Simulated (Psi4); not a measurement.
# CuCO (SMILES [O+]#[C-]->[Cu]) at UHF/CBS (density fitting, extrapolation scf/cc-pv[dtq]z)

What is the vertical electron affinity of CuCO at UHF/CBS (density fitting, extrapolation scf/cc-pv[dtq]z)? 

The results are computed with Psi4 1.11.

4 further runs of the same task are left out: 1 that didn't finish, 3 set aside as unsound or not needed.

## 1. Starting point

CuCO: 3 atoms, total charge 0, spin state doublet. As SMILES, `[O+]#[C-]->[Cu]`. Geometry: a GFN2-xTB relaxation, a rough one for these elements and not checked as a minimum.

Bond lengths: Cu1–C2 1.813 Å, C2–O3 1.199 Å. Angles: Cu1–C2–O3 180.0°.

## 2. The energy at UHF/CBS (density fitting, extrapolation scf/cc-pv[dtq]z)

run.py reads:

```python
import psi4

psi4.set_memory('1600 MB')
psi4.set_num_threads(1)
psi4.set_output_file('run.log', False)

mol = psi4.geometry("""
0 2
Cu    -0.015250     0.020630    -1.608240
C      0.002160    -0.002740     0.204610
O      0.013100    -0.017890     1.403630
units angstrom
symmetry c1
""")

psi4.set_options({
    'reference': 'uhf',
    'freeze_core': True,
})

result = psi4.energy("scf/cc-pv[dtq]z")
print(f'scf/cc-pv[dtq]z energy: {result:.10f} Eh')
```

The run is started by

```sh
$ python run.py
```

run.log (excerpt; [...] marks lines left out):

```text
[...]
  Running in c1 symmetry.
[...]
  Nuclear repulsion =  112.723078028422719
[...]
  Multiplicity = 2
[...]
  Nalpha       = 22
  Nbeta        = 21
[...]
    Number of basis functions: 128
[...]
   @DF-UHF iter   1: -1748.97140952380141   -1.22311e+00   3.21436e-02 ADIIS/DIIS
[...]
   @DF-UHF iter  16: -1751.65884323017394   -8.05016e-08   5.55172e-07 DIIS
[...]
   @S^2 Observed:                7.535774542E-01
[...]
    Orbital Energies [Eh]
    ---------------------
    Alpha Occupied:
       1A   -328.850445     2A    -40.882751     3A    -35.681149
       4A    -35.680089     5A    -35.680089     6A    -20.726591
       7A    -11.459101     8A     -5.069356     9A     -3.382675
      10A     -3.376196    11A     -3.376196    12A     -1.525983
      13A     -0.861314    14A     -0.714026    15A     -0.658872
      16A     -0.658872    17A     -0.542733    18A     -0.542733
      19A     -0.526911    20A     -0.526911    21A     -0.500361
      22A     -0.210306
    Alpha Virtual:
      23A      0.017835    24A      0.017835    25A      0.098082
[...]
  @DF-UHF Final Energy: -1751.65884323017394
   => Energetics <=
    Nuclear Repulsion Energy =            112.7230780284227194
    One-Electron Energy =               -2666.1304998825326038
    Two-Electron Energy =                 801.7485786239360550
    Total Energy =                      -1751.6588432301739431
  UHF NO Occupations:
  HONO-2 :   20  A 1.9995675
  HONO-1 :   21  A 1.9995307
[...]
 Multipole Moments:
 ------------------------------------------------------------------------------------
     Multipole            Electronic (a.u.)      Nuclear  (a.u.)        Total (a.u.)
 ------------------------------------------------------------------------------------
 L = 1.  Multiply by 2.5417464519 to convert [e a0] to [Debye]
 Dipole X            :          0.0320789           -0.0517162           -0.0196373
 Dipole Y            :         -2.3153670            3.5931074            1.2777403
 Dipole Z            :         -0.0000000            0.0000000           -0.0000000
 Magnitude           :                                                    1.2778912
[...]
```

The script printed:

```text
scf/cc-pv[dtq]z energy: -1751.7029048796 Eh
```

Run time: 44 s. Hardware: 1 thread of Intel Xeon 6975P-C (Granite Rapids), shared host; peak memory 1.2 GiB.

## 3. The singlet anion, same level

ccuo.inp reads:

```
memory 1600 mb

molecule geom {
  -1 1
  Cu    -0.015250     0.020630    -1.608240
  C      0.002160    -0.002740     0.204610
  O      0.013100    -0.017890     1.403630
  units angstrom
  symmetry c1
}

set reference uhf
set freeze_core true

e = energy('scf/cc-pv[dtq]z')
print_variables()
```

The run is started by

```sh
$ psi4 -i ccuo.inp -o ccuo.out -n 1
```

ccuo.out (excerpt; [...] marks lines left out):

```text
[...]
  Running in c1 symmetry.
[...]
  Nuclear repulsion =  112.723078028422719
[...]
  Multiplicity = 1
[...]
  Nalpha       = 22
  Nbeta        = 22
[...]
    Number of basis functions: 214
[...]
   @DF-UHF iter   1: -1748.47873573847824   -7.42844e-01   2.04180e-02 ADIIS/DIIS
[...]
   @DF-UHF iter  12: -1751.61403879725276   -2.06610e-08   4.13323e-07 DIIS
[...]
   @S^2 Observed:                2.486899575E-14
[...]
    Orbital Energies [Eh]
    ---------------------
    Alpha Occupied:
       1A   -328.646388     2A    -40.680272     3A    -35.479143
       4A    -35.477694     5A    -35.477694     6A    -20.556897
       7A    -11.283206     8A     -4.864784     9A     -3.178917
      10A     -3.172276    11A     -3.172276    12A     -1.364523
      13A     -0.696944    14A     -0.532746    15A     -0.500954
      16A     -0.500954    17A     -0.338866    18A     -0.338866
      19A     -0.317714    20A     -0.317714    21A     -0.303579
      22A      0.024684
    Alpha Virtual:
      23A      0.190145    24A      0.190145    25A      0.249903
[...]
  @DF-UHF Final Energy: -1751.61403879725276
   => Energetics <=
    Nuclear Repulsion Energy =            112.7230780284227194
    One-Electron Energy =               -2674.3190249087651864
    Two-Electron Energy =                 809.9819080830897065
    Total Energy =                      -1751.6140387972527606
  UHF NO Occupations:
  HONO-2 :   20  A 2.0000000
  HONO-1 :   21  A 2.0000000
[...]
 Multipole Moments:
 ------------------------------------------------------------------------------------
     Multipole            Electronic (a.u.)      Nuclear  (a.u.)        Total (a.u.)
 ------------------------------------------------------------------------------------
 L = 1.  Multiply by 2.5417464519 to convert [e a0] to [Debye]
 Dipole X            :         -0.0026850           -0.0517162           -0.0544012
 Dipole Y            :         -0.0341657            3.5931074            3.5589417
 Dipole Z            :          0.0000005            0.0000000            0.0000005
 Magnitude           :                                                    3.5593575
[...]
```

Run time: 41 s. Hardware: 1 thread of Intel Xeon 6975P-C (Granite Rapids), shared host; peak memory 1.2 GiB.

## 4. Results

Level: UHF/CBS (density fitting, extrapolation scf/cc-pv[dtq]z).

| quantity | value |
| --- | --- |
| doublet CuCO: total energy | -1751.70290 Eh |
| doublet CuCO: ⟨S²⟩ of the reference determinant | 0.754 |
| singlet anion: total energy | -1751.66639 Eh |
| vertical electron affinity (to the singlet anion) | -0.994 eV |

What this shows: The anion lies 0.99 eV (22.9 kcal/mol) above the neutral: the electron isn't bound at this level, and such a value depends on the basis. Without diffuse functions anions come out too high.
